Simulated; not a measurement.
# MgC9O2: the cost of one run

Method: DFT PBE, scalar-relativistic, plane waves, PAW, and further levels as typed in the inputs.

## Step 1: The system as given

Symmetry: Pmm2, No. 25, orthorhombic system. Conventional cell: a = 2.522 Å, b = 2.522 Å, c = 25.284 Å, α = 90.00°, β = 90.00°, γ = 90.00°. O (site symmetry mm2) is surrounded by 2 C at 1.47 Å. C (site symmetry mm2) has 2 O at 1.47 Å and 2 C at 1.54 Å as nearest neighbours. C (site symmetry mm2) is surrounded by 4 C at 1.54 Å. Only part of the 12 independent sites is listed.

As a file:

```
CELL_PARAMETERS angstrom
5.04450 0.00000 0.00000
0.00000 5.04450 0.00000
0.00000 0.00000 25.28400
ATOMIC_POSITIONS crystal
O 0.00000 0.25000 0.29663
O 0.00000 0.75000 0.29663
O 0.50000 0.25000 0.29663
O 0.50000 0.75000 0.29663
C 0.00000 0.00000 0.32629
C 0.00000 0.50000 0.32629
C 0.50000 0.00000 0.32629
C 0.50000 0.50000 0.32629
C 0.25000 0.00000 0.36156
C 0.25000 0.50000 0.36156
C 0.75000 0.00000 0.36156
C 0.75000 0.50000 0.36156
C 0.25000 0.25000 0.39683
C 0.25000 0.75000 0.39683
C 0.75000 0.25000 0.39683
C 0.75000 0.75000 0.39683
C 0.00000 0.25000 0.43210
C 0.00000 0.75000 0.43210
C 0.50000 0.25000 0.43210
C 0.50000 0.75000 0.43210
C 0.00000 0.00000 0.46737
C 0.00000 0.50000 0.46737
C 0.50000 0.00000 0.46737
C 0.50000 0.50000 0.46737
C 0.25000 0.00000 0.50264
C 0.25000 0.50000 0.50264
C 0.75000 0.00000 0.50264
C 0.75000 0.50000 0.50264
C 0.25000 0.25000 0.53791
C 0.25000 0.75000 0.53791
C 0.75000 0.25000 0.53791
C 0.75000 0.75000 0.53791
C 0.00000 0.25000 0.57318
C 0.00000 0.75000 0.57318
C 0.50000 0.25000 0.57318
C 0.50000 0.75000 0.57318
C 0.00000 0.00000 0.60845
C 0.00000 0.50000 0.60845
C 0.50000 0.00000 0.60845
C 0.50000 0.50000 0.60845
O 0.25000 0.00000 0.63811
O 0.25000 0.50000 0.63811
O 0.75000 0.00000 0.63811
O 0.75000 0.50000 0.63811
Mg 0.25000 0.25000 0.70337
Mg 0.25000 0.75000 0.70337
Mg 0.75000 0.25000 0.70337
Mg 0.75000 0.75000 0.70337
```

## Step 2: Relaxing the atoms: Mg4C36O8 slab, no spin

Contents of input.yaml:

```yaml
crystal:
  lattice:
    - [5.044499777, 0.0, 0.0]
    - [0.0, 5.044499777, 0.0]
    - [0.0, 0.0, 25.284]
  atoms:
    - { symbol: O, position: [0.0, 0.25, 0.29663028] }
    - { symbol: O, position: [0.0, 0.75, 0.29663028] }
    - { symbol: O, position: [0.5, 0.25, 0.29663028] }
    - { symbol: O, position: [0.5, 0.75, 0.29663028] }
    - { symbol: C, position: [0.0, 0.0, 0.326293308] }
    - { symbol: C, position: [0.0, 0.5, 0.326293308] }
    - { symbol: C, position: [0.5, 0.0, 0.326293308] }
    - { symbol: C, position: [0.5, 0.5, 0.326293308] }
    - { symbol: C, position: [0.25, 0.0, 0.3615626483] }
    - { symbol: C, position: [0.25, 0.5, 0.3615626483] }
    - { symbol: C, position: [0.75, 0.0, 0.3615626483] }
    - { symbol: C, position: [0.75, 0.5, 0.3615626483] }
    - { symbol: C, position: [0.25, 0.25, 0.3968319886] }
    - { symbol: C, position: [0.25, 0.75, 0.3968319886] }
    - { symbol: C, position: [0.75, 0.25, 0.3968319886] }
    - { symbol: C, position: [0.75, 0.75, 0.3968319886] }
    - { symbol: C, position: [0.0, 0.25, 0.4321013289] }
    - { symbol: C, position: [0.0, 0.75, 0.4321013289] }
    - { symbol: C, position: [0.5, 0.25, 0.4321013289] }
    - { symbol: C, position: [0.5, 0.75, 0.4321013289] }
    - { symbol: C, position: [0.0, 0.0, 0.4673706692] }
    - { symbol: C, position: [0.0, 0.5, 0.4673706692] }
    - { symbol: C, position: [0.5, 0.0, 0.4673706692] }
    - { symbol: C, position: [0.5, 0.5, 0.4673706692] }
    - { symbol: C, position: [0.25, 0.0, 0.5026400095] }
    - { symbol: C, position: [0.25, 0.5, 0.5026400095] }
    - { symbol: C, position: [0.75, 0.0, 0.5026400095] }
    - { symbol: C, position: [0.75, 0.5, 0.5026400095] }
    - { symbol: C, position: [0.25, 0.25, 0.5379093498] }
    - { symbol: C, position: [0.25, 0.75, 0.5379093498] }
    - { symbol: C, position: [0.75, 0.25, 0.5379093498] }
    - { symbol: C, position: [0.75, 0.75, 0.5379093498] }
    - { symbol: C, position: [0.0, 0.25, 0.5731786901] }
    - { symbol: C, position: [0.0, 0.75, 0.5731786901] }
    - { symbol: C, position: [0.5, 0.25, 0.5731786901] }
    - { symbol: C, position: [0.5, 0.75, 0.5731786901] }
    - { symbol: C, position: [0.0, 0.0, 0.6084480304] }
    - { symbol: C, position: [0.0, 0.5, 0.6084480304] }
    - { symbol: C, position: [0.5, 0.0, 0.6084480304] }
    - { symbol: C, position: [0.5, 0.5, 0.6084480304] }
    - { symbol: O, position: [0.25, 0.0, 0.6381110584] }
    - { symbol: O, position: [0.25, 0.5, 0.6381110584] }
    - { symbol: O, position: [0.75, 0.0, 0.6381110584] }
    - { symbol: O, position: [0.75, 0.5, 0.6381110584] }
    - { symbol: Mg, position: [0.25, 0.25, 0.70336972] }
    - { symbol: Mg, position: [0.25, 0.75, 0.70336972] }
    - { symbol: Mg, position: [0.75, 0.25, 0.70336972] }
    - { symbol: Mg, position: [0.75, 0.75, 0.70336972] }
scf:
  occupations: { method: gaussian, width: 0.05 }
output:
  forces: true
  stress: false
  write_density: true
  write_potential: true
  elf: true
  volumetric_format: npy
kpoints:
  mp_grid: { grid: [4, 4, 1] }
efield:
  axis: 3
  dipole_correction: true
hamiltonian:
  xc: pbe
relax:
  f_tol: 0.03
  max_steps: 120
```

Run with:

```sh
$ dft run input.yaml --threads 4 --pin off --max-ram 11776MiB --backend cpu --events-out ev --progress --plain --runs-dir out
```

**Question.** How long does this run take on 4 threads of AMD EPYC 9R45 (Zen 5), shared host, and how much memory does it need?

About 3 min, with a peak of 2.7 GiB.
